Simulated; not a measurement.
# Ga3F (element-swapped structure): how the settings move a relaxation

Question: which choices in the input matter for Ga3F (element-swapped structure)?

Method: reference: DFT r2SCAN, plane waves, PAW, scalar-relativistic, no spin polarisation.

## (1) The structure to begin with

Symmetry: Pm-3m, No. 221, cubic system. The conventional cell has a = 3.992 Å, b = 3.992 Å, c = 3.992 Å, α = 90.00°, β = 90.00°, γ = 90.00°. F (site symmetry m-3m) has 12 Ga at 2.82 Å as nearest neighbours. Around Ga (site symmetry 4/mmm) lie 4 F at 2.82 Å and 8 Ga at 2.82 Å.

As a file:

```
CELL_PARAMETERS angstrom
3.99184 0.00000 0.00000
0.00000 3.99184 0.00000
0.00000 0.00000 3.99184
ATOMIC_POSITIONS crystal
F 0.00000 0.00000 0.00000
Ga 0.00000 0.50000 0.50000
Ga 0.50000 0.00000 0.50000
Ga 0.50000 0.50000 0.00000
```

## (2) The reference run

input.yaml

```yaml
crystal:
  lattice:
    - [3.991842, 0.0, 0.0]
    - [0.0, 3.991842, 0.0]
    - [0.0, 0.0, 3.991842]
  atoms:
    - { symbol: F, position: [0.0, 0.0, 0.0] }
    - { symbol: Ga, position: [0.0, 0.5, 0.5] }
    - { symbol: Ga, position: [0.5, 0.0, 0.5] }
    - { symbol: Ga, position: [0.5, 0.5, 0.0] }
  symmetry: { tolerance: 0.0003 }
kpoints:
  mp_grid: { grid: [5, 5, 5], shift: [0, 0, 0] }
magnetization:
  spin_polarized: false
scf:
  occupations: { method: gaussian, width: 0.0729 }
hamiltonian:
  pseudopotentials: { kind: paw }
  xc: r2scan
basis:
  ecutwfc: 500
output:
  forces: true
  stress: true
  eigenvalues: true
relax:
  max_steps: 40
  cell: {}
```

Started as:

```console
> dft run input.yaml --threads 1 --pin off --max-ram 2560MiB --backend cpu --events-out ev --progress --plain --runs-dir out
```

Standard output, cut to the lines that bear on the results:

```text
Warning: RAYON_NUM_THREADS=1 ignored (pool sized by the plan → 1); use --threads N
[...]
Pseudopotentials: kind: paw
Pseudopotential: F, paw, valence charge 7, recommended cutoff 500 eV (meta_gga), F.paw
Pseudopotential: Ga, paw, valence charge 13, recommended cutoff 500 eV (meta_gga), Ga.paw
Functional definition: r2SCAN
[...]
Crystal: 4 atoms, lattice volume = 63.609 Å³
Basis set: ecut = 500 eV, 1575 PW (Γ), exchange–correlation on 120×120×120 points (64 copies of the dense FFT grid, shifted against one another)
Bands: 28, of which v1, the nominal top of the filled ones, is band 23 counted from 1 (22 counted from 0)
Symmetry: 48 space group operations
Space group: Pm-3m (ITA 221), of the structure as read, at distance tolerance 1.2e-3 Å
k-points: 10 of 125
[...]
SCF iter   1: F=—  HF=-12179.271699 eV  |F-HF|=—  |Δ(HF+E_count)|=         —  Δρ=1.08e-2  dr2=5.13e-2  dr2_τ=2.67e-2  ethr=1.77e-3  ⟨swp⟩=5.3  Hψ=1100  notcnv=0
[...]
relax step   1: F+E_penalty+E_count = -12179.30592418 eV  Δ(F+E_penalty+E_count) = +0.000e0 eV  max|allowed force component| = 1.486e-28 eV/Å  Δτ_max = 0.0000 Å  P = +2.858 GPa  Ω = 63.609 Å³  (8 SCF iters, dr2 threshold 1.00e-7 eV, accepted)
[...]
SCF converged after 7 iterations
Free energy (F): -12179.330213 eV
[...]
E sigma→0 (E₀):  -12179.327333 eV
Entropy (-TS):   -0.005760 eV (-1.440 meV/atom)
Fermi energy:    8.670759 eV
[...]
--- Forces (eV/Å), atoms counted from 1 ---
  atom   1  F     -0.00000000     0.00000000     0.00000000
  atom   2  Ga    -0.00000000     0.00000000    -0.00000000
  atom   3  Ga     0.00000000    -0.00000000     0.00000000
  atom   4  Ga     0.00000000    -0.00000000    -0.00000000
[...]
--- Stress (GPa, compression-positive) ---
       -0.043857      -0.000000       0.000000
       -0.000000      -0.043857       0.000000
        0.000000       0.000000      -0.043857
  P = ⅓ Tr σ = -0.0439 GPa (-0.439 kbar)
--- Band table (eV; the first three rows and the last of 10) ---
[... band rows left out ...]
[...]
--- Relaxed structure (3 steps of the walk, 3 accepted, 1 SCFs on fresh bases) ---
  F+E_penalty+E_count = -12179.33021319 eV   max|allowed force component| = 5.752e-30 eV/Å   (the final SCF, on the basis selected at the relaxed cell)
  cell:  # Å, volume = 66.4981 Å³
    - [4.0513814958918, -6.9012489673875946e-34, -1.9259299443872356e-34]
    - [-5.617295671129438e-34, 4.0513814958918, -1.2839532962581572e-34]
    - [-1.2839532962581572e-34, -1.2839532962581572e-34, 4.051381495891801]
  atoms:
    - { symbol: F, position: [-6.432886353007138e-34, 5.307131241231439e-34, 2.5731545412032624e-34] }
    - { symbol: Ga, position: [9.006040894210938e-34, 0.5, 0.5] }
    - { symbol: Ga, position: [0.5, -3.0556210176786295e-34, 0.5] }
    - { symbol: Ga, position: [0.5, 0.5, -1.2865772706016038e-34] }
```

It took 12 s on 1 thread of Arm Neoverse V2, shared host; peak memory 0.5 GiB.

## (3) Changing settings: occupations.method cold, occupations.width 0.3, ecutrho_ratio 6

input.yaml: that of step 2 with these lines changed.

```diff
@@ -16,3 +16,3 @@
 scf:
-  occupations: { method: gaussian, width: 0.0729 }
+  occupations: { method: cold, width: 0.3 }
 hamiltonian:
@@ -22,2 +22,3 @@
   ecutwfc: 500
+  ecutrho_ratio: 6
 output:
```

Started as:

```console
> dft run input.yaml --threads 1 --pin off --max-ram 2560MiB --backend cpu --events-out ev --progress --plain --runs-dir out
```

Standard output, cut to the lines that bear on the results:

```text
Warning: RAYON_NUM_THREADS=1 ignored (pool sized by the plan → 1); use --threads N
[...]
[... 4 set-up lines as earlier in the session ...]
[...]
Crystal: 4 atoms, lattice volume = 63.609 Å³
Basis set: ecut = 500 eV, 1575 PW (Γ), exchange–correlation on 144×144×144 points (64 copies of the dense FFT grid, shifted against one another)
Bands: 28, of which v1, the nominal top of the filled ones, is band 23 counted from 1 (22 counted from 0)
[... 2 set-up lines as earlier in the session ...]
k-points: 10 of 125
[...]
--- Stress (GPa, compression-positive) ---
       -0.019460      -0.000000      -0.000000
        0.000000      -0.019460       0.000000
       -0.000000       0.000000      -0.019460
  P = ⅓ Tr σ = -0.0195 GPa (-0.195 kbar)
--- Band table (eV; the first three rows and the last of 10) ---
[... band rows left out ...]
[...]
--- Relaxed structure (3 steps of the walk, 3 accepted, 1 SCFs on fresh bases) ---
  F+E_penalty+E_count = -12179.32743615 eV   max|allowed force component| = 8.891e-30 eV/Å   (the final SCF, on the basis selected at the relaxed cell)
  cell:  # Å, volume = 66.5538 Å³
    - [4.052511749240382, -5.777789833161707e-34, 2.5679065925163143e-34]
    - [-5.777789833161707e-34, 4.052511749240382, 1.6049416203226965e-35]
    - [-9.629649721936178e-34, 1.6049416203226965e-35, 4.052511749240382]
  atoms:
    - { symbol: F, position: [-3.039538801796003e-33, 1.608221588251934e-33, -1.1257551117763555e-34] }
    - { symbol: Ga, position: [2.4927434617904687e-33, 0.5, 0.5] }
    - { symbol: Ga, position: [0.5, -1.9298659059023324e-34, 0.5] }
    - { symbol: Ga, position: [0.5, 0.5, 1.4473994294265235e-34] }
```

Run time: 15 s. Hardware: 1 thread of Arm Neoverse V2, shared host; peak memory 0.67 GiB.

Changing the smearing and numerical grids moves the energy by 0.0 meV/atom (σ→0 values), and the final volume goes from 66.50 to 66.55 Å³.

## (4) Variant: occupations.method methfessel_paxton, occupations.width 0.1

input.yaml: that of step 2 with these lines changed.

```diff
@@ -16,3 +16,3 @@
 scf:
-  occupations: { method: gaussian, width: 0.0729 }
+  occupations: { method: methfessel_paxton, width: 0.1 }
 hamiltonian:
```

Started as:

```console
> dft run input.yaml --threads 1 --pin off --max-ram 2560MiB --backend cpu --events-out ev --progress --plain --runs-dir out
```

Standard output, cut to the lines that bear on the results:

```text
Warning: RAYON_NUM_THREADS=1 ignored (pool sized by the plan → 1); use --threads N
[...]
[... 4 set-up lines as earlier in the session ...]
[...]
Crystal: 4 atoms, lattice volume = 63.609 Å³
Basis set: ecut = 500 eV, 1575 PW (Γ), exchange–correlation on 120×120×120 points (64 copies of the dense FFT grid, shifted against one another)
Bands: 28, of which v1, the nominal top of the filled ones, is band 23 counted from 1 (22 counted from 0)
[... 2 set-up lines as earlier in the session ...]
k-points: 10 of 125
[...]
       -0.044002       0.000000      -0.000000
        0.000000      -0.044002       0.000000
        0.000000       0.000000      -0.044002
  P = ⅓ Tr σ = -0.0440 GPa (-0.440 kbar)
--- Band table (eV; the first three rows and the last of 10) ---
[... band rows left out ...]
[...]
--- Relaxed structure (3 steps of the walk, 3 accepted, 1 SCFs on fresh bases) ---
  F+E_penalty+E_count = -12179.32794126 eV   max|allowed force component| = 5.299e-29 eV/Å   (the final SCF, on the basis selected at the relaxed cell)
  cell:  # Å, volume = 66.5001 Å³
    - [4.051422417520058, 3.8518598887744713e-34, 5.456801509097168e-34]
    - [3.8518598887744713e-34, 4.051422417520058, 0.0]
    - [5.135813185032629e-34, 0.0, 4.051422417520058]
  atoms:
    - { symbol: F, position: [-1.1900839753063858e-33, 1.6082215882531482e-35, -1.929865905902314e-34] }
    - { symbol: Ga, position: [3.312936471799038e-33, 0.49999999999999994, 0.49999999999999994] }
    - { symbol: Ga, position: [0.49999999999999994, -1.769043747077273e-34, 0.49999999999999994] }
    - { symbol: Ga, position: [0.49999999999999994, 0.49999999999999994, 3.2164431765038447e-34] }
```

Wall time 13 s (1 thread of Arm Neoverse V2, shared host); peak memory 0.5 GiB.

Changing the smearing leaves the energy as it was (0.0 meV/atom).

## (5) Variant: scf.algorithm direct_min

input.yaml: that of step 2 with these lines changed.

```diff
@@ -17,2 +17,3 @@
   occupations: { method: gaussian, width: 0.0729 }
+  algorithm: direct_min
 hamiltonian:
```

Started as:

```console
> dft run input.yaml --threads 1 --pin off --max-ram 2560MiB --backend cpu --events-out ev --progress --plain --runs-dir out
```

Standard output, cut to the lines that bear on the results:

```text
Warning: RAYON_NUM_THREADS=1 ignored (pool sized by the plan → 1); use --threads N
[...]
[... 4 set-up lines as earlier in the session ...]
[...]
Crystal: 4 atoms, lattice volume = 63.609 Å³
Basis set: ecut = 500 eV, 1575 PW (Γ), exchange–correlation on 120×120×120 points (64 copies of the dense FFT grid, shifted against one another)
Bands: 28, of which v1, the nominal top of the filled ones, is band 23 counted from 1 (22 counted from 0)
[... 2 set-up lines as earlier in the session ...]
k-points: 10 of 125
[...]
--- Stress (GPa, compression-positive) ---
       -0.043446       0.000000       0.000000
        0.000000      -0.043446       0.000000
        0.000000       0.000000      -0.043446
  P = ⅓ Tr σ = -0.0434 GPa (-0.434 kbar)
--- Band table (eV; the first three rows and the last of 10) ---
[... band rows left out ...]
[...]
--- Relaxed structure (3 steps of the walk, 3 accepted, 1 SCFs on fresh bases) ---
  F+E_penalty+E_count = -12179.33021354 eV   max|allowed force component| = 7.593e-30 eV/Å   (the final SCF, on the basis selected at the relaxed cell)
  cell:  # Å, volume = 66.4977 Å³
    - [4.051372036230558, -1.2839532962581573e-33, 1.2839532962581572e-34]
    - [0.0, 4.051372036230558, 2.5679065925163143e-34]
    - [-5.135813185032629e-34, 2.5679065925163143e-34, 4.051372036230558]
  atoms:
    - { symbol: F, position: [-1.3348239182489497e-33, 9.810151688337578e-34, 1.4473994294274735e-34] }
    - { symbol: Ga, position: [1.7529615311944238e-33, 0.5, 0.5] }
    - { symbol: Ga, position: [0.5, -6.915352829483471e-34, 0.5] }
    - { symbol: Ga, position: [0.5, 0.5, 1.6082215882504754e-35] }
```

It took 32 s on 1 thread of Arm Neoverse V2, shared host; peak memory 0.5 GiB.

Same state: the changed solver leaves the energy within 0.5 meV/atom. Cost: 32 s against 12 s.

## (6) Variant: lower_state_search light

input.yaml: that of step 2 with these lines changed.

```diff
@@ -17,2 +17,3 @@
   occupations: { method: gaussian, width: 0.0729 }
+  lower_state_search: light
 hamiltonian:
@@ -26,2 +27,6 @@
   eigenvalues: true
+  write_density: true
+  write_potential: true
+  elf: true
+  volumetric_format: npy
 relax:
```

Started as:

```console
> dft run input.yaml --threads 1 --pin off --max-ram 2560MiB --backend cpu --events-out ev --progress --plain --runs-dir out
```

Standard output, cut to the lines that bear on the results:

```text
Warning: RAYON_NUM_THREADS=1 ignored (pool sized by the plan → 1); use --threads N
[...]
[... 4 set-up lines as earlier in the session ...]
[...]
Crystal: 4 atoms, lattice volume = 63.609 Å³
Basis set: ecut = 500 eV, 1575 PW (Γ), exchange–correlation on 120×120×120 points (64 copies of the dense FFT grid, shifted against one another)
Bands: 28, of which v1, the nominal top of the filled ones, is band 23 counted from 1 (22 counted from 0)
[... 2 set-up lines as earlier in the session ...]
k-points: 10 of 125
[...]
       -0.043858       0.000000      -0.000000
        0.000000      -0.043858       0.000000
       -0.000000       0.000000      -0.043858
  P = ⅓ Tr σ = -0.0439 GPa (-0.439 kbar)
--- Band table (eV; the first three rows and the last of 10) ---
[... band rows left out ...]
[...]
--- Relaxed structure (3 steps of the walk, 3 accepted, 1 SCFs on fresh bases) ---
  F+E_penalty+E_count = -12179.33021319 eV   max|allowed force component| = 2.426e-29 eV/Å   (the final SCF, on the basis selected at the relaxed cell)
  cell:  # Å, volume = 66.4981 Å³
    - [4.051381515568763, 1.2839532962581574e-34, 3.209883240645393e-34]
    - [6.419766481290786e-34, 4.051381515568763, 0.0]
    - [3.209883240645393e-34, 0.0, 4.051381515568763]
  atoms:
    - { symbol: F, position: [-3.747156300627085e-33, -1.929865905902419e-34, -1.7690437470770838e-34] }
    - { symbol: Ga, position: [2.8143877794409445e-33, 0.49999999999999994, 0.49999999999999994] }
    - { symbol: Ga, position: [0.49999999999999994, -1.0292618164811811e-33, 0.49999999999999994] }
    - { symbol: Ga, position: [0.49999999999999994, 0.49999999999999994, 8.04110794125977e-35] }
```

It took 14 s on 1 thread of Arm Neoverse V2, shared host; peak memory 0.5 GiB.

The changed input (search for lower states) leaves the energy the same to the digits printed.

## (7) All runs together

```
                                                               run     ending       energy change  pressure (GPa)  gap (eV)  force (eV/Å)  cycles  time
                                                         reference  converged                   0             0.0      0.00          0.00       -  12 s
1: occupations.method cold, occupations.width 0.3, ecutrho_ratio 6  converged  0.0 meV/atom (σ→0)             0.0      0.00          0.00      30  15 s
    2: occupations.method methfessel_paxton, occupations.width 0.1  converged  0.0 meV/atom (σ→0)             0.0      0.00          0.00      29  13 s
                                       3: scf.algorithm direct_min  converged        0.0 meV/atom             0.0      0.00          0.00       -  32 s
                                       4: lower_state_search light  converged        0.0 meV/atom             0.0      0.00          0.00       -  14 s
```

Times don't compare one to one where runs were asked for different outputs or read a saved state (see the inputs); cycles may leave out searches for a lower state.

**Reading.** Of the converged runs whose energies compare with the reference's, none moves it noticeably.

The reference is no final answer either: its mesh is coarse for a cell with so small a gap or none.
